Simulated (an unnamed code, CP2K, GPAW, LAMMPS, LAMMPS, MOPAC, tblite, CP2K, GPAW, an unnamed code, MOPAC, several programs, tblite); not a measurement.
# What cheap methods get right for KCl

KCl is computed with 12 methods, from the cheapest up to r2SCAN.

Program: LAMMPS, MOPAC, tblite, CP2K, GPAW, the unnamed code (versions at each run). Level of theory: no spin polarisation, static lattice; gaps from single points on the cell relaxed beforehand with r²SCAN. These are calculated values, not measurements.

1 further run of the same task is left out (set aside as unsound or not needed).

**1. The starting structure**

The structure is hexagonal, space group P6_3/mmc (No. 194). The conventional cell has a = 5.344 Å, b = 5.344 Å, c = 6.239 Å, α = 90.00°, β = 90.00°, γ = 120.00°. Around K (site symmetry -6m2) lie 5 Cl at 3.09 to 3.12 Å. Cl (site symmetry -6m2) is surrounded by 5 K at 3.09 to 3.12 Å.

As a file:

```cif
data_structure
_symmetry_space_group_name_H-M 'P6_3/mmc'
_symmetry_Int_Tables_number 194
_cell_length_a 5.3437
_cell_length_b 5.3437
_cell_length_c 6.2391
_cell_angle_alpha 90.000
_cell_angle_beta 90.000
_cell_angle_gamma 120.000
_cell_volume 154.29
loop_
_atom_site_label
_atom_site_type_symbol
_atom_site_symmetry_multiplicity
_atom_site_Wyckoff_symbol
_atom_site_fract_x
_atom_site_fract_y
_atom_site_fract_z
_atom_site_occupancy
K1 K 2 c 0.33333 0.66667 0.25000 1
Cl1 Cl 2 d 0.66667 0.33333 0.25000 1
```

The structure type (flat hexagonal layers, h-BN or h-MgO type) is imposed and need not be the compound's stable one.

**2. GFN1-xTB (tight binding, tblite 0.8.0)**

Input file run.py:

```python
import json
from ase import Atoms
from ase.build import make_supercell
from ase.units import Bohr, GPa, Hartree
from tblite.interface import Calculator

atoms = Atoms(['K', 'K', 'Cl', 'Cl'],
              cell=[[5.343672, -0.0, 0.0], [-2.671836, 4.627756, 0.0], [0.0, 0.0, 6.239053]],
              scaled_positions=[[0.333333, 0.666667, 0.25], [0.666667, 0.333333, 0.75], [0.666667, 0.333333, 0.25], [0.333333, 0.666667, 0.75]],
              pbc=True)
cluster = make_supercell(atoms, [[2, 0, 0], [0, 2, 0], [0, 0, 2]])
calc = Calculator('GFN1-xTB', cluster.numbers, cluster.positions / Bohr, lattice=cluster.cell[:] / Bohr, periodic=cluster.pbc)
calc.set('temperature', 0.02 / Hartree)
calc.set('max-iter', 150)
res = calc.singlepoint()
levels = res.get('orbital-energies') * Hartree
nv = round(res.get('orbital-occupations').sum() / 2)
cells = len(cluster) // len(atoms)
out = {'energy_per_cell': res.get('energy') * Hartree / cells, 'homo': levels[nv - 1], 'lumo': levels[nv],
       'stress': (-res.get('virial') * Hartree / cluster.get_volume() / GPa).tolist(), 'charges': res.get('charges')[:len(atoms)].tolist(), 'electrons': 2 * nv / cells}
json.dump(out, open('results.json', 'w'))
for key, value in out.items():
    print(key, value)
```

Command:

```sh
$ python run.py
```

Output:

```text
------------------------------------------------------------
  cycle        total energy    energy error   density error
------------------------------------------------------------
      1     -75.57565062750  -7.5474094E+01   5.6241761E-01
      2     -75.32411632006   2.5153431E-01   3.5080248E-01
      3     -20.12198251815   5.5202134E+01   6.9141840E-01
      4     -75.28168606247  -5.5159704E+01   6.3549835E-02
      5     -75.53688560571  -2.5519954E-01   3.6111548E-02
      6     -75.50613033004   3.0755276E-02   4.0472781E-02
      7     -75.63663096305  -1.3050063E-01   1.4096221E-02
      8     -75.65457343245  -1.7942469E-02   1.2255082E-03
      9     -75.65469028916  -1.1685671E-04   2.9756026E-05
     10     -75.65469035671  -6.7550062E-08   1.0407670E-05
------------------------------------------------------------

energy_per_cell -257.3336229812874
homo -1.2853118520946525
lumo 1.0665474252678107
stress [[-1.1862416134235345, -0.0018168447157082023, -0.00013906882985356624], [-0.0018168447157081722, -1.188339933432162, 8.029141559162869e-05], [-0.00013906882985356082, 8.029141559162762e-05, -1.6946530652199778]]
charges [0.6493756972009573, 0.6498632325321918, -0.6495358506859112, -0.6496241236305115]
electrons 16.0
```

Gap 2.35 eV; pressure -1.4 GPa. The 32 atoms of the cluster fold only a few k-points onto the zone centre, so gap and energy may not be converged in the cluster's size.

Further single points at scaled volumes (the reference cell, shape and fractional coordinates held; logs not shown):

| volume (Å³/atom) | energy (meV/atom, from the lowest) |
| --- | --- |
| 33.94 | 0.0 |
| 36.26 | 12.6 |
| 38.57 | 30.3 |
| 40.89 | 51.5 |
| 43.20 | 75.6 |

The lowest point lies at the end of the range, so no fit is made.

**3. PBE/DZVP (small basis, CP2K 2026.2)**

A small atomic basis brings errors of its own in gap and pressure, and the grid adds noise to the pressure.

Input file run.inp:

```
&GLOBAL
 PROJECT run
 RUN_TYPE ENERGY_FORCE
 PRINT_LEVEL LOW
&END GLOBAL
&FORCE_EVAL
 METHOD QS
 STRESS_TENSOR ANALYTICAL
 &DFT
  BASIS_SET_FILE_NAME BASIS_MOLOPT
  POTENTIAL_FILE_NAME GTH_POTENTIALS
  &QS
   EXTRAPOLATION USE_GUESS
  &END QS
  &MGRID
   CUTOFF 500
   REL_CUTOFF 50
  &END MGRID
  &XC
   &XC_FUNCTIONAL PBE
   &END XC_FUNCTIONAL
  &END XC
  &KPOINTS
   SCHEME MONKHORST-PACK 5 5 5
   SYMMETRY F
   FULL_GRID F
  &END KPOINTS
  &SCF
   ADDED_MOS 10
   EPS_SCF 1e-6
   MAX_SCF 80
   &DIAGONALIZATION
   &END DIAGONALIZATION
   &MIXING
    METHOD BROYDEN_MIXING
    ALPHA 0.3
   &END MIXING
   &SMEAR
    METHOD FERMI_DIRAC
    ELECTRONIC_TEMPERATURE [K] 232
   &END SMEAR
   &PRINT
    &ITERATION_INFO
    &END ITERATION_INFO
   &END PRINT
  &END SCF
  &PRINT
   &BAND_STRUCTURE
    FILE_NAME bands.bs
    ADDED_MOS 6
    &KPOINT_SET
     UNITS B_VECTOR
     SPECIAL_POINT 0.00000000 0.00000000 0.00000000
     NPOINTS 0
    &END KPOINT_SET
    &KPOINT_SET
     UNITS B_VECTOR
     SPECIAL_POINT 0.50000000 0.00000000 0.00000000
     NPOINTS 0
    &END KPOINT_SET
    &KPOINT_SET
     UNITS B_VECTOR
     SPECIAL_POINT 0.33333333 0.33333333 0.00000000
     NPOINTS 0
    &END KPOINT_SET
    &KPOINT_SET
     UNITS B_VECTOR
     SPECIAL_POINT 0.00000000 0.00000000 0.50000000
     NPOINTS 0
    &END KPOINT_SET
    &KPOINT_SET
     UNITS B_VECTOR
     SPECIAL_POINT 0.50000000 0.00000000 0.50000000
     NPOINTS 0
    &END KPOINT_SET
    &KPOINT_SET
     UNITS B_VECTOR
     SPECIAL_POINT 0.33333333 0.33333333 0.50000000
     NPOINTS 0
    &END KPOINT_SET
    &KPOINT_SET
     UNITS B_VECTOR
     SPECIAL_POINT 0.25000000 0.00000000 0.00000000
     NPOINTS 0
    &END KPOINT_SET
    &KPOINT_SET
     UNITS B_VECTOR
     SPECIAL_POINT 0.00000000 0.25000000 0.00000000
     NPOINTS 0
    &END KPOINT_SET
    &KPOINT_SET
     UNITS B_VECTOR
     SPECIAL_POINT 0.00000000 0.00000000 0.25000000
     NPOINTS 0
    &END KPOINT_SET
    &KPOINT_SET
     UNITS B_VECTOR
     SPECIAL_POINT 0.25000000 0.25000000 0.00000000
     NPOINTS 0
    &END KPOINT_SET
    &KPOINT_SET
     UNITS B_VECTOR
     SPECIAL_POINT 0.25000000 0.00000000 0.25000000
     NPOINTS 0
    &END KPOINT_SET
    &KPOINT_SET
     UNITS B_VECTOR
     SPECIAL_POINT 0.00000000 0.25000000 0.25000000
     NPOINTS 0
    &END KPOINT_SET
    &KPOINT_SET
     UNITS B_VECTOR
     SPECIAL_POINT 0.25000000 0.25000000 0.25000000
     NPOINTS 0
    &END KPOINT_SET
   &END BAND_STRUCTURE
  &END PRINT
 &END DFT
 &SUBSYS
  &CELL
   A 5.34367222 0.00000000 0.00000000
   B -2.67183611 4.62775589 0.00000000
   C 0.00000000 0.00000000 6.23905330
  &END CELL
  &COORD
   SCALED
   K 0.33333333 0.66666667 0.25000000
   K 0.66666667 0.33333333 0.75000000
   Cl 0.66666667 0.33333333 0.25000000
   Cl 0.33333333 0.66666667 0.75000000
  &END COORD
  &KIND K
   BASIS_SET DZVP-MOLOPT-SR-GTH
   POTENTIAL GTH-PBE
  &END KIND
  &KIND Cl
   BASIS_SET DZVP-MOLOPT-SR-GTH
   POTENTIAL GTH-PBE
  &END KIND
 &END SUBSYS
 &PRINT
  &STRESS_TENSOR
  &END STRESS_TENSOR
  &FORCES
  &END FORCES
 &END PRINT
&END FORCE_EVAL
```

Command:

```sh
$ cp2k.psmp -i run.inp
```

Output, cut to the lines that bear on the results:

```text
[...]
 CP2K| version string:                                       CP2K version 2026.2
[...]
                             - Atoms:                                          4
[...]
                             - Spherical basis functions:                     54
[...]
 Number of electrons:                                                         32
[...]
     1 NoMix/Diag. 0.30E+00     0.96863315       -86.6335451223 -8.66E+01
[...]
    12 Broy./Diag. 0.30E+00     0.00000070       -86.7396702852  2.21E-05
  *** SCF run converged in    12 steps ***
[...]
  Overlap energy of the core charge distribution:               0.00000000000000
  Self energy of the core charge distribution:               -181.67592626315252
  Core Hamiltonian energy:                                     42.66722451053704
  Hartree energy:                                              66.91636893370671
  Exchange-correlation energy:                                -14.64733746627157
  Electronic entropic energy:                                  -0.00000000000000
  Fermi energy:                                                 0.09489335443792
  Total energy:                                               -86.73967028518034
  Total energy (extrapolated to T->0):                        -86.73967028518034
[...]
 ENERGY| Total FORCE_EVAL ( QS ) energy [hartree]            -86.739672770771790
 FORCES| Atomic forces [hartree/bohr]
 FORCES|   Atom     x               y               z               |f|
 FORCES|      1  2.11003402E-09  2.19173181E-08 -1.30204393E-08   2.55803228E-08
 FORCES|      2 -2.11003790E-09 -2.19173216E-08  1.30204703E-08   2.55803419E-08
 FORCES|      3 -2.92917652E-09 -2.04338832E-08 -4.57253508E-08   5.01690279E-08
 FORCES|      4  2.92917421E-09  2.04338883E-08  4.57253509E-08   5.01690299E-08
 FORCES| Sum    -6.18716344E-15  1.49843699E-15  3.10939862E-14
 FORCES| Total atomic force                                       3.17389710E-14
[...]
```

Gap 4.76 eV; pressure 0.6 GPa.

Further single points at scaled volumes (the reference cell, shape and fractional coordinates held; logs not shown):

| volume (Å³/atom) | energy (meV/atom, from the lowest) |
| --- | --- |
| 33.94 | 53.4 |
| 36.26 | 18.1 |
| 38.57 | 2.1 |
| 40.89 | 0.0 |
| 43.20 | 7.8 |

A third-order Birch-Murnaghan fit gives V₀ = 40.13 Å³ an atom and B₀ = 13 GPa, with shape and fractional coordinates held.

**4. PBE/single-zeta (small basis, GPAW 26.7.0)**

Input file run.py:

```python
import json
from ase import Atoms
from gpaw import GPAW, PW, FermiDirac

atoms = Atoms(['K', 'K', 'Cl', 'Cl'],
              cell=[[5.343672, -0.0, 0.0], [-2.671836, 4.627756, 0.0], [0.0, 0.0, 6.239053]],
              scaled_positions=[[0.333333, 0.666667, 0.25], [0.666667, 0.333333, 0.75], [0.666667, 0.333333, 0.25], [0.333333, 0.666667, 0.75]],
              pbc=True)
calc = GPAW(mode='lcao', basis='sz(dzp)', h=0.2, xc='PBE', kpts={'size': (6, 6, 4), 'gamma': True},
            occupations=FermiDirac(0.02), maxiter=100, legacy_gpaw=True, txt='gpaw.txt')
atoms.calc = calc
res = {'energy': atoms.get_potential_energy(force_consistent=True)}
res['electrons'] = calc.get_number_of_electrons()
res['k'] = calc.get_ibz_k_points().tolist()
res['levels'] = [calc.get_eigenvalues(kpt=i).tolist() for i in range(len(res['k']))]
points = [[0.0, 0.0, 0.0], [0.5, 0.0, 0.0], [0.333333, 0.333333, 0.0], [0.0, 0.0, 0.5], [0.5, 0.0, 0.5], [0.333333, 0.333333, 0.5]]
bands = calc.fixed_density(kpts=points, symmetry='off', txt='bands.txt')
res['points'] = [bands.get_eigenvalues(kpt=i).tolist() for i in range(len(points))]
json.dump(res, open('results.json', 'w'))
print('free energy (eV):', round(res['energy'], 5))
```

Command:

```sh
$ python run.py
```

Output, cut to the lines that bear on the results:

```text
[...]
    cutoffs:
[...]
  Total Charge: 0.000000
[...]
Number of atoms: 4
[...]
Number of bands in calculation: 18
Number of valence electrons: 32
[...]
iter:   1   -12.043652        c
[...]
iter:   8   -11.552681c       c -4.90c
Converged after 8 iterations.
Dipole moment: (0.075650, 0.131029, 0.165796) |e|*Ang
Energy contributions relative to reference atoms: (reference = -57874.405228)
Kinetic:        +34.986324
Potential:      -31.090695
External:        +0.000000
XC:             -15.881029
Entropy (-ST):   -0.000000
Local:           +0.432719
SIC:             +0.000000
--------------------------
Free energy:    -11.552681
Extrapolated:   -11.552681
[...]
 Kpt  Band  Eigenvalues  Occupancy
  0    14     -0.91846    2.00000
  0    15     -0.81978    2.00000
  0    16      3.43671    0.00000
  0    17      7.09858    0.00000
  1    14     -0.92465    2.00000
  1    15     -0.92359    2.00000
  1    16      3.89060    0.00000
  1    17      6.15808    0.00000
Fermi level: 0.41539
Gap: 4.256 eV
Transition (v -> c):
  (s=0, k=0, n=15, [0.00, 0.00, 0.00]) -> (s=0, k=0, n=16, [0.00, 0.00, 0.00])
No difference between direct/indirect transitions
free energy (eV): -11.55268
```

Gap 4.26 eV.

**5. PBE/SZV (small basis, CP2K 2026.2)**

Input file run.inp:

```
&GLOBAL
 PROJECT run
 RUN_TYPE ENERGY_FORCE
 PRINT_LEVEL LOW
&END GLOBAL
&FORCE_EVAL
 METHOD QS
 STRESS_TENSOR ANALYTICAL
 &DFT
  BASIS_SET_FILE_NAME BASIS_MOLOPT
  POTENTIAL_FILE_NAME GTH_POTENTIALS
  &QS
   EXTRAPOLATION USE_GUESS
  &END QS
  &MGRID
   CUTOFF 500
   REL_CUTOFF 50
  &END MGRID
  &XC
   &XC_FUNCTIONAL PBE
   &END XC_FUNCTIONAL
  &END XC
  &KPOINTS
   SCHEME MONKHORST-PACK 5 5 5
   SYMMETRY F
   FULL_GRID F
  &END KPOINTS
  &SCF
   ADDED_MOS 10
   EPS_SCF 1e-6
   MAX_SCF 80
   &DIAGONALIZATION
   &END DIAGONALIZATION
   &MIXING
    METHOD BROYDEN_MIXING
    ALPHA 0.3
   &END MIXING
   &SMEAR
    METHOD FERMI_DIRAC
    ELECTRONIC_TEMPERATURE [K] 232
   &END SMEAR
   &PRINT
    &ITERATION_INFO
    &END ITERATION_INFO
   &END PRINT
  &END SCF
  &PRINT
   &BAND_STRUCTURE
    FILE_NAME bands.bs
    ADDED_MOS 6
    &KPOINT_SET
     UNITS B_VECTOR
     SPECIAL_POINT 0.00000000 0.00000000 0.00000000
     NPOINTS 0
    &END KPOINT_SET
    &KPOINT_SET
     UNITS B_VECTOR
     SPECIAL_POINT 0.50000000 0.00000000 0.00000000
     NPOINTS 0
    &END KPOINT_SET
    &KPOINT_SET
     UNITS B_VECTOR
     SPECIAL_POINT 0.33333333 0.33333333 0.00000000
     NPOINTS 0
    &END KPOINT_SET
    &KPOINT_SET
     UNITS B_VECTOR
     SPECIAL_POINT 0.00000000 0.00000000 0.50000000
     NPOINTS 0
    &END KPOINT_SET
    &KPOINT_SET
     UNITS B_VECTOR
     SPECIAL_POINT 0.50000000 0.00000000 0.50000000
     NPOINTS 0
    &END KPOINT_SET
    &KPOINT_SET
     UNITS B_VECTOR
     SPECIAL_POINT 0.33333333 0.33333333 0.50000000
     NPOINTS 0
    &END KPOINT_SET
    &KPOINT_SET
     UNITS B_VECTOR
     SPECIAL_POINT 0.25000000 0.00000000 0.00000000
     NPOINTS 0
    &END KPOINT_SET
    &KPOINT_SET
     UNITS B_VECTOR
     SPECIAL_POINT 0.00000000 0.25000000 0.00000000
     NPOINTS 0
    &END KPOINT_SET
    &KPOINT_SET
     UNITS B_VECTOR
     SPECIAL_POINT 0.00000000 0.00000000 0.25000000
     NPOINTS 0
    &END KPOINT_SET
    &KPOINT_SET
     UNITS B_VECTOR
     SPECIAL_POINT 0.25000000 0.25000000 0.00000000
     NPOINTS 0
    &END KPOINT_SET
    &KPOINT_SET
     UNITS B_VECTOR
     SPECIAL_POINT 0.25000000 0.00000000 0.25000000
     NPOINTS 0
    &END KPOINT_SET
    &KPOINT_SET
     UNITS B_VECTOR
     SPECIAL_POINT 0.00000000 0.25000000 0.25000000
     NPOINTS 0
    &END KPOINT_SET
    &KPOINT_SET
     UNITS B_VECTOR
     SPECIAL_POINT 0.25000000 0.25000000 0.25000000
     NPOINTS 0
    &END KPOINT_SET
   &END BAND_STRUCTURE
  &END PRINT
 &END DFT
 &SUBSYS
  &CELL
   A 5.34367222 0.00000000 0.00000000
   B -2.67183611 4.62775589 0.00000000
   C 0.00000000 0.00000000 6.23905330
  &END CELL
  &COORD
   SCALED
   K 0.33333333 0.66666667 0.25000000
   K 0.66666667 0.33333333 0.75000000
   Cl 0.66666667 0.33333333 0.25000000
   Cl 0.33333333 0.66666667 0.75000000
  &END COORD
  &KIND K
   BASIS_SET SZV-MOLOPT-SR-GTH
   POTENTIAL GTH-PBE
  &END KIND
  &KIND Cl
   BASIS_SET SZV-MOLOPT-SR-GTH
   POTENTIAL GTH-PBE
  &END KIND
 &END SUBSYS
 &PRINT
  &STRESS_TENSOR
  &END STRESS_TENSOR
  &FORCES
  &END FORCES
 &END PRINT
&END FORCE_EVAL
```

Command:

```sh
$ cp2k.psmp -i run.inp
```

Output, cut to the lines that bear on the results:

```text
[...]
 CP2K| version string:                                       CP2K version 2026.2
[...]
                             - Atoms:                                          4
[...]
                             - Spherical basis functions:                     18
[...]
 Number of electrons:                                                         32
[...]
     1 NoMix/Diag. 0.30E+00     0.90952234       -86.6020420695 -8.66E+01
[...]
    10 Broy./Diag. 0.30E+00     0.00000100       -86.6223029959 -7.27E-05
  *** SCF run converged in    10 steps ***
[...]
  Overlap energy of the core charge distribution:               0.00000000000000
  Self energy of the core charge distribution:               -181.67592626315252
  Core Hamiltonian energy:                                     43.97767057720153
  Hartree energy:                                              65.97446272338709
  Exchange-correlation energy:                                -14.89851003329143
  Electronic entropic energy:                                  -0.00000000000000
  Fermi energy:                                                 0.08014688435437
  Total energy:                                               -86.62230299585532
  Total energy (extrapolated to T->0):                        -86.62230299585532
[...]
 ENERGY| Total FORCE_EVAL ( QS ) energy [hartree]            -86.622311689349232
 FORCES| Atomic forces [hartree/bohr]
 FORCES|   Atom     x               y               z               |f|
 FORCES|      1  2.32631827E-09 -5.34623151E-08  1.54068285E-08   5.56866345E-08
 FORCES|      2 -2.32631371E-09  5.35043778E-08 -1.54068145E-08   5.57270142E-08
 FORCES|      3 -1.96207357E-09  2.14922414E-08 -1.23697546E-07   1.25566115E-07
 FORCES|      4  1.96206980E-09 -2.15343113E-08  1.23697548E-07   1.25573324E-07
 FORCES| Sum     7.80512651E-16 -7.28885126E-15  1.60118449E-14
 FORCES| Total atomic force                                       1.76101031E-14
[...]
```

Gap 3.36 eV; pressure 0.9 GPa.

Further single points at scaled volumes (the reference cell, shape and fractional coordinates held; logs not shown):

| volume (Å³/atom) | energy (meV/atom, from the lowest) |
| --- | --- |
| 33.94 | 77.0 |
| 36.26 | 28.9 |
| 38.57 | 5.6 |
| 40.89 | 0.0 |
| 43.20 | 7.0 |

A third-order Birch-Murnaghan fit gives V₀ = 40.63 Å³ an atom and B₀ = 16 GPa, with shape and fractional coordinates held.

**6. coarse PBE (low cutoff and mesh, the unnamed code)**

Input file input.yaml:

```yaml
crystal:
  lattice:
    - [5.3436722159, 0.0, 0.0]
    - [-2.6718361079, 4.6277558885, 0.0]
    - [0.0, 0.0, 6.2390532952]
  atoms:
    - { symbol: K, position: [0.3333333333, 0.6666666667, 0.25] }
    - { symbol: K, position: [0.6666666667, 0.3333333333, 0.75] }
    - { symbol: Cl, position: [0.6666666667, 0.3333333333, 0.25] }
    - { symbol: Cl, position: [0.3333333333, 0.6666666667, 0.75] }
kpoints:
  mp_grid: { grid: [3, 3, 2] }
  band_path:
    path:
      - [0.0, 0.0, 0.0]
      - [0.5, 0.0, 0.0]
      - [0.3333333333, 0.3333333333, 0.0]
      - [0.0, 0.0, 0.5]
      - [0.5, 0.0, 0.5]
      - [0.3333333333, 0.3333333333, 0.5]
    npoints: 1
hamiltonian:
  xc: pbe
scf:
  occupations: { method: fermi_dirac, width: 0.02 }
  n_extra_bands: 5
output:
  forces: true
  stress: true
  eigenvalues: true
basis:
  ecutwfc: 260
```

Command:

```sh
$ dft run input.yaml --threads 2 --pin off --max-ram 2764MiB --backend cpu --events-out ev --progress --plain --runs-dir out
```

Output, cut to the lines that bear on the results:

```text
Warning: basis.ecutwfc = 260 eV is below the records' recommended 420 eV, and the density's cutoff is lower with it unless basis.ecutrho_ratio is high enough to keep the records' density cutoff: compare with a run at a higher cutoff
Warning: RAYON_NUM_THREADS=2 ignored (pool sized by the plan → 2); use --threads N
scf.n_extra_bands = 5 over 16 filled bands (N_el = 32.0): the run solves 21 bands
[...]
Pseudopotentials: kind: paw
Pseudopotential: K, paw, valence charge 9, recommended cutoff 420 eV (normal), K.paw
Pseudopotential: Cl, paw, valence charge 7, recommended cutoff 420 eV (normal), Cl.paw
Functional definition: PBE
[...]
Crystal: 4 atoms, lattice volume = 154.287 Å³
Basis set: ecut = 260 eV, 1475 PW (Γ), exchange–correlation on 60×60×72 points (8 copies of the dense FFT grid, shifted against one another)
Bands: 21, of which v1, the nominal top of the filled ones, is band 16 counted from 1 (15 counted from 0)
Symmetry: 24 space group operations
Space group: P63/mmc (ITA 194), of the structure as read, at distance tolerance 5.4e-5 Å
k-points: 6 of 18
[...]
SCF iter   1: F=—  HF=-5242.020850 eV  |F-HF|=—  |Δ(HF+E_count)|=         —  Δρ=3.70e-3  dr2=5.12e-3  ethr=1.77e-3  ⟨swp⟩=8.5  Hψ=701  notcnv=0
[...]
SCF iter   6: F=-5242.021173 eV  HF=-5242.021173 eV  |F-HF|=4.85e-9  |Δ(HF+E_count)|=   2.46e-8  Δρ=2.60e-6  dr2=1.44e-8  ethr=3.03e-10  ⟨swp⟩=6.3  Hψ=582  notcnv=0
[...]
NSCF: frozen V_eff on 6 k-points
SCF converged after 6 iterations
Free energy (F): -5242.021173 eV
[...]
E sigma→0 (E₀):  -5242.021173 eV
Fermi energy:    1.930964 eV
[...]
--- Forces (eV/Å), atoms counted from 1 ---
  atom   1  K     -0.00000000    -0.00000000    -0.00000000
  atom   2  K      0.00000000     0.00000000     0.00000000
  atom   3  Cl     0.00000000     0.00000000    -0.00000000
  atom   4  Cl    -0.00000000    -0.00000000     0.00000000
[...]
--- Stress (GPa, compression-positive) ---
        0.408307      -0.000000       0.000000
       -0.000000       0.408307       0.000000
        0.000000       0.000000       0.719808
  P = ⅓ Tr σ = 0.5121 GPa (5.121 kbar)
--- Band table (eV; the first three rows and the last of 6) ---
[... band rows left out ...]
[...]
```

Wall time 0.7 s (2 threads of Arm Neoverse V1, shared host); peak memory 0.33 GiB.

Gap 4.77 eV; pressure 0.5 GPa.

Further single points at scaled volumes (the reference cell, shape and fractional coordinates held; logs not shown):

| volume (Å³/atom) | energy (meV/atom, from the lowest) |
| --- | --- |
| 35.49 | 26.8 |
| 37.03 | 9.2 |
| 38.57 | 2.7 |
| 40.11 | 0.0 |
| 41.66 | 2.2 |
| 43.20 | 8.3 |

A third-order Birch-Murnaghan fit gives V₀ = 39.89 Å³ an atom and B₀ = 12 GPa, with shape and fractional coordinates held.

[end of part 1 of 2]
